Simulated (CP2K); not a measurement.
# GFN2-xTB run of C2H6BBrSi (SMILES C=CB([SiH3])Br)

Aim: the vertical ionisation energy of C2H6BBrSi at GFN2-xTB, from 2 runs. 

Program for the calculation: CP2K 2026.2.

1 further run of the same task is left out (set aside as unsound or not needed).

### Step 1. Starting point

C2H6BBrSi: 11 atoms, total charge 0, spin state singlet. As SMILES, `C=CB([SiH3])Br`. The shape is that of a GFN2-xTB optimisation. This is one conformer, not always the lowest.

Bond lengths: C1–C2 1.335 Å, C2–B3 1.550 Å, B3–Si4 1.979 Å, B3–Br5 1.890 Å, C1–H6 1.079 Å, C1–H7 1.080 Å, C2–H8 1.087 Å, Si4–H9 1.470 Å, Si4–H10 1.468 Å, Si4–H11 1.471 Å. Some angles: C1–C2–B3 125.7°, C2–B3–Si4 121.5°, C2–B3–Br5 118.2°, Si4–B3–Br5 120.3°, C1–C2–H8 116.7°, B3–C2–H8 117.6°, C2–C1–H6 122.6°, C2–C1–H7 121.7°, B3–Si4–H9 111.2°, B3–Si4–H10 114.1°.

### Step 2. The energy at GFN2-xTB

job.inp reads:

```
&FORCE_EVAL
  METHOD QS
  &DFT
    CHARGE 0
    MULTIPLICITY 1
    &QS
      METHOD XTB
      EPS_DEFAULT 1.0E-10
      &XTB
        GFN_TYPE TBLITE
        &TBLITE
          METHOD GFN2
        &END TBLITE
        CHECK_ATOMIC_CHARGES F
      &END XTB
    &END QS
    &POISSON
      PERIODIC NONE
      POISSON_SOLVER ANALYTIC
    &END POISSON
    &SCF
      SCF_GUESS ATOMIC
      EPS_SCF 1.0E-06
      MAX_SCF 150
      ADDED_MOS 2
      &DIAGONALIZATION
        ALGORITHM STANDARD
      &END DIAGONALIZATION
      &MIXING
        METHOD DIRECT_P_MIXING
        ALPHA 0.4
      &END MIXING
      &SMEAR ON
        METHOD FERMI_DIRAC
        ELECTRONIC_TEMPERATURE [K] 300
      &END SMEAR
    &END SCF
    ! extra output
    &PRINT
      &MOMENTS
        PERIODIC F
        REFERENCE COM
        MAX_MOMENT 1
      &END MOMENTS
      &MO ON
        ENERGIES T
        OCCUPATION_NUMBERS T
        NDIGITS 6
        &EACH
          QS_SCF 0
        &END EACH
        ADD_LAST NUMERIC
      &END MO
      &HIRSHFELD OFF
      &END HIRSHFELD
    &END PRINT
  &END DFT
  ! atoms, cell and kinds
  &SUBSYS
    ! box in angstrom
    &CELL
      ABC [angstrom] 15.5 14.2 14.1
      PERIODIC NONE
    &END CELL
    &COORD
      C     -1.676180     1.302040    -0.887880
      C     -0.986360     0.476550    -0.096730
      B      0.478260     0.021310    -0.321260
      Si     1.382290    -1.211900     0.935250
      Br     1.395250     0.682180    -1.835700
      H     -2.698050     1.582730    -0.685540
      H     -1.242350     1.727870    -1.780720
      H     -1.503280     0.093620     0.779280
      H      1.423430    -0.651190     2.293760
      H      2.766060    -1.533170     0.566470
      H      0.660940    -2.490020     1.033060
    &END COORD
    &TOPOLOGY
      &CENTER_COORDINATES
      &END CENTER_COORDINATES
    &END TOPOLOGY
  &END SUBSYS
&END FORCE_EVAL

&GLOBAL
  PROJECT job
  RUN_TYPE ENERGY
  PRINT_LEVEL MEDIUM
&END GLOBAL
```

Launch:

```console
$ OMP_NUM_THREADS=1 cp2k.psmp -i job.inp > job.out 2>&1
```

Output:

```text
CP2K| version string:                                       CP2K version 2026.2
[...]
 GLOBAL| Method name                                                        CP2K
[...]
 GLOBAL| Run type                                                         ENERGY
[...]
                             - Atoms:                                         11
[...]
                             - Spherical basis functions:                     36
[...]
 Number of electrons:                                                         28
[...]
  *** SCF run converged in    18 steps ***
[...]
  Fermi energy:                                                -0.33886004707481
[...]
 TB_DIPOLE| Moment [Debye]         -1.20938601       0.01414965       0.70754478
 TB_DIPOLE| Derivative [a.u.]       0.00000000       0.00000000       0.00000000
[...]
 ENERGY| Total FORCE_EVAL ( QS ) energy [hartree]            -14.360503498961551
[...]
```

Wall time 0.24 s (1 thread of Arm Neoverse V2, shared host).

### Step 3. The doublet cation, same level

mol.inp reads:

```
&GLOBAL
 PROJECT mol
 RUN_TYPE ENERGY
 PRINT_LEVEL MEDIUM
&END GLOBAL

&FORCE_EVAL
 METHOD QUICKSTEP
 &DFT
  CHARGE 1
  MULTIPLICITY 2
  UKS T
  &QS
   METHOD XTB
   EPS_DEFAULT 1.0E-10
   &XTB
    GFN_TYPE TBLITE
    &TBLITE
     METHOD GFN2
    &END TBLITE
    CHECK_ATOMIC_CHARGES F
   &END XTB
  &END QS
  &POISSON
   PERIODIC NONE
   POISSON_SOLVER ANALYTIC
  &END POISSON
  ! self-consistent field
  &SCF
   SCF_GUESS ATOMIC
   EPS_SCF 1.0E-06
   MAX_SCF 150
   ADDED_MOS 8
   &DIAGONALIZATION
    ALGORITHM STANDARD
   &END DIAGONALIZATION
   &MIXING
    METHOD DIRECT_P_MIXING
    ALPHA 0.4
   &END MIXING
   &SMEAR ON
    METHOD FERMI_DIRAC
    ELECTRONIC_TEMPERATURE [K] 300
   &END SMEAR
  &END SCF
  ! extra output
  &PRINT
   &MOMENTS
    PERIODIC F
    REFERENCE COM
    MAX_MOMENT 1
   &END MOMENTS
   &MO ON
    ENERGIES T
    OCCUPATION_NUMBERS T
    NDIGITS 6
    &EACH
     QS_SCF 0
    &END EACH
    ADD_LAST NUMERIC
   &END MO
   &HIRSHFELD OFF
   &END HIRSHFELD
  &END PRINT
 &END DFT
 &SUBSYS
  ! vacuum box
  &CELL
   ABC 15.5 14.2 14.1
   PERIODIC NONE
  &END CELL
  &COORD
   C     -1.676180     1.302040    -0.887880
   C     -0.986360     0.476550    -0.096730
   B      0.478260     0.021310    -0.321260
   Si     1.382290    -1.211900     0.935250
   Br     1.395250     0.682180    -1.835700
   H     -2.698050     1.582730    -0.685540
   H     -1.242350     1.727870    -1.780720
   H     -1.503280     0.093620     0.779280
   H      1.423430    -0.651190     2.293760
   H      2.766060    -1.533170     0.566470
   H      0.660940    -2.490020     1.033060
  &END COORD
  &TOPOLOGY
   &CENTER_COORDINATES
   &END CENTER_COORDINATES
  &END TOPOLOGY
 &END SUBSYS
&END FORCE_EVAL
```

Launch:

```console
$ OMP_NUM_THREADS=1 cp2k.psmp mol.inp > mol.out
```

Output:

```text
CP2K| version string:                                       CP2K version 2026.2
[...]
 GLOBAL| Method name                                                        CP2K
[...]
 GLOBAL| Run type                                                         ENERGY
[...]
                             - Atoms:                                         11
[...]
                             - Spherical basis functions:                     36
[...]
 Number of electrons:                                                         14
[...]
  *** SCF run converged in    25 steps ***
[...]
  Fermi energy:                                                -0.58377287561241
[...]
 TB_DIPOLE| Moment [Debye]         -2.16170690      -2.46447162       4.88957623
 TB_DIPOLE| Derivative [a.u.]       0.00000000       0.00000000       0.00000000
[...]
 ENERGY| Total FORCE_EVAL ( QS ) energy [hartree]            -13.879431572759451
[...]
```

It took 0.28 s on 1 thread of Arm Neoverse V2, shared host.

### Step 4. What came out

Level: GFN2-xTB.

| quantity | value |
| --- | --- |
| singlet C2H6BBrSi: total energy | -14.36050 Eh |
| singlet C2H6BBrSi: dipole moment (from atomic charges alone) | 1.40 D |
| singlet C2H6BBrSi: HOMO energy | -10.42 eV |
| singlet C2H6BBrSi: LUMO energy | -8.32 eV |
| singlet C2H6BBrSi: HOMO–LUMO gap | 2.09 eV |
| doublet cation: total energy | -13.87943 Eh |
| doublet cation: HOMO energy (highest over α and β) | -15.99 eV |
| doublet cation: LUMO energy (lowest over α and β) | -15.78 eV |
| vertical ionisation energy (to the doublet cation) | 13.091 eV |

What this shows: The vertical ionisation energy comes to 13.09 eV (1263 kJ/mol). xTB total energies overstate such differences by several eV unless an empirical shift is taken off; none is applied here. The dipole (singlet C2H6BBrSi) comes from point charges on the atoms alone, without atomic dipoles, so it is partial.
